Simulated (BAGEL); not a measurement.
# HF/6-31G(d) (density fitting with qzvpp-jkfit, spherical functions) run of CH3BClFO (methoxychlorofluoroborane)

What is the vertical ionisation energy of CH3BClFO (methoxychlorofluoroborane) at HF/6-31G* (density fitting with qzvpp-jkfit, spherical functions)? 

Program for the calculation: BAGEL 1.2.2.

## 1. Starting point

CH3BClFO has 8 atoms, charge 0, and is taken as a singlet. As SMILES, `COB(F)Cl`. The shape is that of a PBE0-D4/def2-TZVP optimisation. This is one conformer, not always the lowest.

Bond lengths: C1–O2 1.414 Å, O2–B3 1.333 Å, B3–F4 1.320 Å, B3–Cl5 1.765 Å, C1–H6 1.091 Å, C1–H7 1.090 Å, C1–H8 1.091 Å. Angles: C1–O2–B3 126.0°, O2–B3–F4 118.3°, O2–B3–Cl5 124.1°, F4–B3–Cl5 117.7°, O2–C1–H6 108.6°, O2–C1–H7 108.2°, O2–C1–H8 111.7°, H6–C1–H7 109.1°, H6–C1–H8 109.5°, H7–C1–H8 109.7°.

## 2. A single-point energy at HF/6-31G(d) (density fitting with qzvpp-jkfit, spherical functions)

File job.json:

```json
{ "bagel": [

{
  "title": "molecule",
  "basis": "6-31gs.json",
  "df_basis": "qzvpp-jkfit",
  "angstrom": true,
  "geometry": [
    { "atom": "C", "xyz": [    0.662000,   -0.415400,    0.804600 ] },
    { "atom": "O", "xyz": [   -0.122300,   -0.654500,   -0.347500 ] },
    { "atom": "B", "xyz": [   -0.782400,    0.264900,   -1.051400 ] },
    { "atom": "F", "xyz": [   -1.466600,   -0.129900,   -2.108800 ] },
    { "atom": "Cl", "xyz": [   -0.801800,    1.985600,   -0.658500 ] },
    { "atom": "H", "xyz": [    1.700600,   -0.658800,    0.576000 ] },
    { "atom": "H", "xyz": [    0.308900,   -1.072800,    1.599700 ] },
    { "atom": "H", "xyz": [    0.593700,    0.623700,    1.130000 ] }
  ]
},
{ "title": "hf" },
{ "title": "print", "file": "orbitals.molden", "orbitals": true }

]}
```

The basis set 6-31G* is read from a file made from the Basis Set Exchange's data (not shown).

Command:

```bash
$ BAGEL_NUM_THREADS=1 BAGEL job.json > job.out
```

Standard output:

```text
* using 1 threads per process

  ===============================================================
  ===============================================================

  *** Geometry ***

  { "atom" : "C", "xyz" : [      1.250999,     -0.784992,      1.520474 ] },
  { "atom" : "O", "xyz" : [     -0.231114,     -1.236826,     -0.656680 ] },
  { "atom" : "B", "xyz" : [     -1.478522,      0.500588,     -1.986858 ] },
  { "atom" : "F", "xyz" : [     -2.771472,     -0.245475,     -3.985054 ] },
  { "atom" : "Cl", "xyz" : [     -1.515182,      3.752240,     -1.244385 ] },
  { "atom" : "H", "xyz" : [      3.213668,     -1.244952,      1.088482 ] },
  { "atom" : "H", "xyz" : [      0.583736,     -2.027298,      3.022995 ] },
  { "atom" : "H", "xyz" : [      1.121930,      1.178622,      2.135391 ] },

  Number of auxiliary basis functions:      486

  Since a DF basis is specified, we compute 2- and 3-index integrals:
    o Being stored without compression. Storage requirement is 0.025 GB

  Number of basis functions:       80
  Number of electrons      :       48

    * METHOD: MOLECULE                             0.61

  *** RHF ***

  === Nuclear Repulsion ===
   212.3010692557

      * DIIS with orbital gradients will be used.

  === RHF iteration (6-31gs.json) ===
      0       -698.04683994          0.01961046           0.15
      1       -698.17408836          0.01223457           0.14
      2       -698.23028418          0.00130808           0.15
      3       -698.23135673          0.00027284           0.14
      4       -698.23139880          0.00009331           0.14
      5       -698.23140416          0.00002312           0.12
      6       -698.23140472          0.00000786           0.12
      7       -698.23140480          0.00000229           0.12
      8       -698.23140481          0.00000061           0.11
      9       -698.23140481          0.00000022           0.14
     10       -698.23140481          0.00000008           0.14
     11       -698.23140481          0.00000004           0.16
     12       -698.23140481          0.00000001           0.13
    * SCF iteration converged.

    * Permanent dipole moment:
           (   -0.607530,     0.157734,    -0.813145) a.u.

    * METHOD: HF                                   2.17

    * METHOD: PRINT                                0.01

  ===============================================================
```

It took 3.6 s on 1 thread of Intel Xeon at 2.50GHz (Skylake/Cascade Lake), shared host.

## 3. The doublet cation

File input.json:

```json
{ "bagel" : [

{
  "title" : "molecule",
  "basis" : "6-31gs.json",
  "df_basis" : "qzvpp-jkfit",
  "angstrom" : "true",
  "geometry" : [
    { "atom" : "C", "xyz" : [    0.662000,   -0.415400,    0.804600 ] },
    { "atom" : "O", "xyz" : [   -0.122300,   -0.654500,   -0.347500 ] },
    { "atom" : "B", "xyz" : [   -0.782400,    0.264900,   -1.051400 ] },
    { "atom" : "F", "xyz" : [   -1.466600,   -0.129900,   -2.108800 ] },
    { "atom" : "Cl", "xyz" : [   -0.801800,    1.985600,   -0.658500 ] },
    { "atom" : "H", "xyz" : [    1.700600,   -0.658800,    0.576000 ] },
    { "atom" : "H", "xyz" : [    0.308900,   -1.072800,    1.599700 ] },
    { "atom" : "H", "xyz" : [    0.593700,    0.623700,    1.130000 ] }
  ]
},
{
  "title" : "uhf",
  "charge" : 1,
  "nopen" : 1
},
{
  "title" : "print",
  "file" : "orbitals.molden",
  "orbitals" : "true"
}

]}
```

The basis set 6-31G* is read from a file made from the Basis Set Exchange's data (not shown).

Command:

```bash
$ BAGEL_NUM_THREADS=1 BAGEL input.json > input.out
```

Standard output:

```text
* using 1 threads per process

  ===============================================================
  ===============================================================

  *** Geometry ***

  { "atom" : "C", "xyz" : [      1.250999,     -0.784992,      1.520474 ] },
  { "atom" : "O", "xyz" : [     -0.231114,     -1.236826,     -0.656680 ] },
  { "atom" : "B", "xyz" : [     -1.478522,      0.500588,     -1.986858 ] },
  { "atom" : "F", "xyz" : [     -2.771472,     -0.245475,     -3.985054 ] },
  { "atom" : "Cl", "xyz" : [     -1.515182,      3.752240,     -1.244385 ] },
  { "atom" : "H", "xyz" : [      3.213668,     -1.244952,      1.088482 ] },
  { "atom" : "H", "xyz" : [      0.583736,     -2.027298,      3.022995 ] },
  { "atom" : "H", "xyz" : [      1.121930,      1.178622,      2.135391 ] },

  Number of auxiliary basis functions:      486

  Since a DF basis is specified, we compute 2- and 3-index integrals:
    o Being stored without compression. Storage requirement is 0.025 GB

  Number of basis functions:       80
  Number of electrons      :       48

    * METHOD: MOLECULE                             0.84

  *** Open-shell HF ***

  === Nuclear Repulsion ===
   212.3010692557

      * DIIS with orbital gradients will be used.

  === UHF iteration (6-31gs.json) ===
      0       -697.58506310          0.03838950           0.39
      1       -697.72463768          0.02536019           0.33
      2       -697.76959396          0.01533244           0.28
      3       -697.79991990          0.00356218           0.32
      4       -697.80706071          0.00278780           0.45
      5       -697.81575213          0.00198767           0.35
      6       -697.82008835          0.00184297           0.33
      7       -697.82076332          0.00038717           0.35
      8       -697.82088127          0.00010947           0.48
      9       -697.82090199          0.00008542           0.47
     10       -697.82092023          0.00007634           0.57
     11       -697.82093420          0.00006597           0.42
     12       -697.82094624          0.00005931           0.64
     13       -697.82095903          0.00005270           0.38
     14       -697.82097463          0.00004462           0.51
     15       -697.82099391          0.00002906           0.39
     16       -697.82100183          0.00001369           0.38
     17       -697.82100293          0.00000768           0.40
     18       -697.82100337          0.00000464           0.33
     19       -697.82100346          0.00000313           0.32
     20       -697.82100350          0.00000217           0.44
     21       -697.82100350          0.00000158           0.45
     22       -697.82100351          0.00000137           0.48
     23       -697.82100351          0.00000127           0.55
     24       -697.82100352          0.00000118           0.57
     25       -697.82100353          0.00000095           0.32
     26       -697.82100354          0.00000060           0.35
     27       -697.82100354          0.00000040           0.40
     28       -697.82100354          0.00000023           0.34
     29       -697.82100354          0.00000011           0.29
     30       -697.82100354          0.00000007           0.33
     31       -697.82100354          0.00000004           0.27
     32       -697.82100354          0.00000003           0.33
     33       -697.82100354          0.00000003           0.32
     34       -697.82100354          0.00000003           0.27
     35       -697.82100354          0.00000002           0.31
     36       -697.82100354          0.00000002           0.27
     37       -697.82100354          0.00000002           0.25
     38       -697.82100354          0.00000001           0.25
    * SCF iteration converged.

    * S^2 (UHF) is 0.7628

    * Permanent dipole moment:
           (   -1.455563,     1.312464,    -1.695983) a.u.

    * METHOD: UHF                                 15.37

    * METHOD: PRINT                                0.01

  ===============================================================
```

Run time: 17 s. Hardware: 1 thread of Intel Xeon at 2.50GHz (Skylake/Cascade Lake), shared host.

## 4. Summary of results

At HF/6-31G* (density fitting with qzvpp-jkfit, spherical functions):

| quantity | value |
| --- | --- |
| singlet CH3BClFO: total energy | -698.23140 Eh |
| singlet CH3BClFO: dipole moment | 2.61 D |
| singlet CH3BClFO: HOMO energy | -12.88 eV |
| singlet CH3BClFO: LUMO energy | 5.09 eV |
| singlet CH3BClFO: HOMO–LUMO gap | 17.97 eV |
| doublet cation: total energy | -697.82100 Eh |
| doublet cation: ⟨S²⟩ | 0.763 |
| vertical ionisation energy (to the doublet cation) | 11.168 eV |

Removing an electron at fixed nuclei costs 11.17 eV (258 kcal/mol). −ε(HOMO) before ionisation, 12.88 eV, is 1.71 eV above this ionisation energy.
